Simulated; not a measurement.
**Mg2SiN2: from a guess to a relaxed structure**

The task: take a trial cell of Mg2SiN2 to zero force and stress.

Computed with an electronic-structure code (DFT PBE, scalar-relativistic, plane waves, PAW, unless a step's input says otherwise).

2 further runs of the same task are left out: 1 that didn't finish, 1 set aside as unsound or not needed.

## (1) The starting structure

It takes space group I4/mmm (No. 139, tetragonal). Conventional cell: a = 5.129 Å, b = 5.129 Å, c = 6.270 Å, α = 90.00°, β = 90.00°, γ = 90.00°. Mg (site symmetry mmm) has 2 N at 1.57 Å as nearest neighbours. Si (site symmetry 4/mmm) is surrounded by 4 Mg at 2.56 Å. N (site symmetry -4m2) is surrounded by 2 Mg at 1.57 Å.

Coordinates:

```
Mg Si N
1.0
    -2.56458    2.56458    3.13489
     2.56458   -2.56458    3.13489
     2.56458    2.56458   -3.13489
Mg Si N
2 1 2
Direct
  0.50000 0.00000 0.50000
  0.00000 0.50000 0.50000
  0.00000 0.00000 0.00000
  0.75000 0.25000 0.50000
  0.25000 0.75000 0.50000
```

The cell is invented: random cell by space group and Wyckoff sites (I4/mmm, No. 139). Its size is a rough estimate.

## (2) Probe: one point on a coarse mesh

Input file input.yaml:

```yaml
crystal:
  lattice:
    - [-2.56458137, 2.56458137, 3.13489314]
    - [2.56458137, -2.56458137, 3.13489314]
    - [2.56458137, 2.56458137, -3.13489314]
  atoms:
    - { symbol: Mg, position: [0.5, 0.0, 0.5] }
    - { symbol: Mg, position: [0.0, 0.5, 0.5] }
    - { symbol: Si, position: [0.0, 0.0, 0.0] }
    - { symbol: "N", position: [0.75, 0.25, 0.5] }
    - { symbol: "N", position: [0.25, 0.75, 0.5] }
basis:
  ecutwfc: 420
kpoints:
  mp_grid: { grid: [6, 6, 6] }
hamiltonian:
  xc: pbe
scf:
  occupations: { method: gaussian, width: 0.1 }
  lower_state_search: "off"
output:
  forces: true
  stress: true
  eigenvalues: true
```

Run with:

```sh
> dft run input.yaml --threads 1 --pin off --max-ram 2560MiB --backend cpu --events-out ev --progress --plain --runs-dir out
```

Log (excerpt; [...] marks lines left out):

```text
Warning: RAYON_NUM_THREADS=1 ignored (pool sized by the plan → 1); use --threads N
[...]
Pseudopotentials: kind: paw
Pseudopotential: Mg, paw, valence charge 10, recommended cutoff 420 eV (normal), Mg.paw
Pseudopotential: Si, paw, valence charge 4, recommended cutoff 420 eV (normal), Si.paw
Pseudopotential: N, paw, valence charge 5, recommended cutoff 420 eV (normal), N.paw
Functional definition: PBE
[...]
Crystal: 5 atoms, lattice volume = 82.474 Å³
Basis set: ecut = 420 eV, 1579 PW (Γ), exchange–correlation on 72×72×72 points (8 copies of the dense FFT grid, shifted against one another)
Bands: 22, of which v1, the nominal top of the filled ones, is band 17 counted from 1 (16 counted from 0)
Symmetry: 16 space group operations
[...]
SCF converged after 9 iterations
Free energy (F): -5238.538855 eV
[...]
E sigma→0 (E₀):  -5238.536794 eV
Entropy (-TS):   -0.004122 eV (-0.824 meV/atom)
Fermi energy:    4.279108 eV
[...]
--- Forces (eV/Å), atoms counted from 1 ---
  atom   1  Mg     0.00000000     0.00000000    -0.00000000
  atom   2  Mg     0.00000000     0.00000000    -0.00000000
  atom   3  Si    -0.00000000     0.00000000    -0.00000000
  atom   4  N     -0.00000000    -0.00000000     0.00000000
  atom   5  N     -0.00000000    -0.00000000     0.00000000
[...]
--- Stress (GPa, compression-positive) ---
        4.361401       0.000000      -0.000000
        0.000000       4.361401      -0.000000
       -0.000000       0.000000     143.666747
  P = ⅓ Tr σ = 50.7965 GPa (507.965 kbar)
--- Band table (eV; the first three rows and the last of 30) ---
[... band rows left out ...]
[...]
```

Wall time 3.2 s (1 thread of Arm Neoverse V2, shared host); peak memory 0.35 GiB.

Read-out: pressure 50.8 GPa, largest force 0.00 eV/Å, gap on this mesh none (metal). A cheap, loose relaxation comes first.

## (3) Spin check on a coarse mesh

Changes to input.yaml since step 2:

```diff
@@ -9,4 +9,4 @@
     - { symbol: Si, position: [0.0, 0.0, 0.0] }
-    - { symbol: "N", position: [0.75, 0.25, 0.5] }
-    - { symbol: "N", position: [0.25, 0.75, 0.5] }
+    - { symbol: "N", position: [0.75, 0.25, 0.5], spin: 1.0 }
+    - { symbol: "N", position: [0.25, 0.75, 0.5], spin: 1.0 }
 basis:
@@ -24 +24,4 @@
   eigenvalues: true
+  populations: true
+magnetization:
+  spin_polarized: true
```

Run with:

```sh
> dft run input.yaml --threads 1 --pin off --max-ram 2560MiB --backend cpu --events-out ev --progress --plain --runs-dir out
```

Log (excerpt; [...] marks lines left out):

```text
[...]
SCF converged after 18 iterations
Magnetization: 0.0000 μB (17.0000 up, 17.0000 down)
Absolute magnetization: 0.0000 μB (∫|ρ↑−ρ↓|, with the PAW one-centre terms)
Spin contamination: 0.0000 ħ² per cell (⟨S²⟩ above its minimum at these occupations)
[...]
        0.000000       4.361007      -0.000000
        0.000000       0.000000     143.667882
  P = ⅓ Tr σ = 50.7966 GPa (507.966 kbar)
--- Band table (eV; the first three rows and the last of 60) ---
[... band rows left out ...]
[...]
--- Löwdin populations: 5 sites ---
  site symbol       q [e]    m [muB]
     0     Mg      8.4078    -0.0000
     1     Mg      8.4078    -0.0000
     2     Si      4.0954    -0.0000
     3      N      6.4131     0.0000
     4      N      6.4131     0.0000
  spilling = 0.007726 (of n_electrons = 34.000000)
```

It took 12 s on 1 thread of Arm Neoverse V2, shared host; peak memory 0.39 GiB.

By site:

```csv
atom,Löwdin electrons
Mg1,8.41
Mg2,8.41
Si3,4.10
N4,6.41
N5,6.41
```

The Löwdin counts miss 0.26 of the 34 electrons, which the atomic orbitals do not span, so they are no charges.

The same cell is solved with trial moments on N. The largest site moment that stays is 0.00 μB and the cell's total 0.00 μB. The workflow keeps spin only above 0.25 μB on a site, so the next run goes without spin.

[end of part 1 of 3]
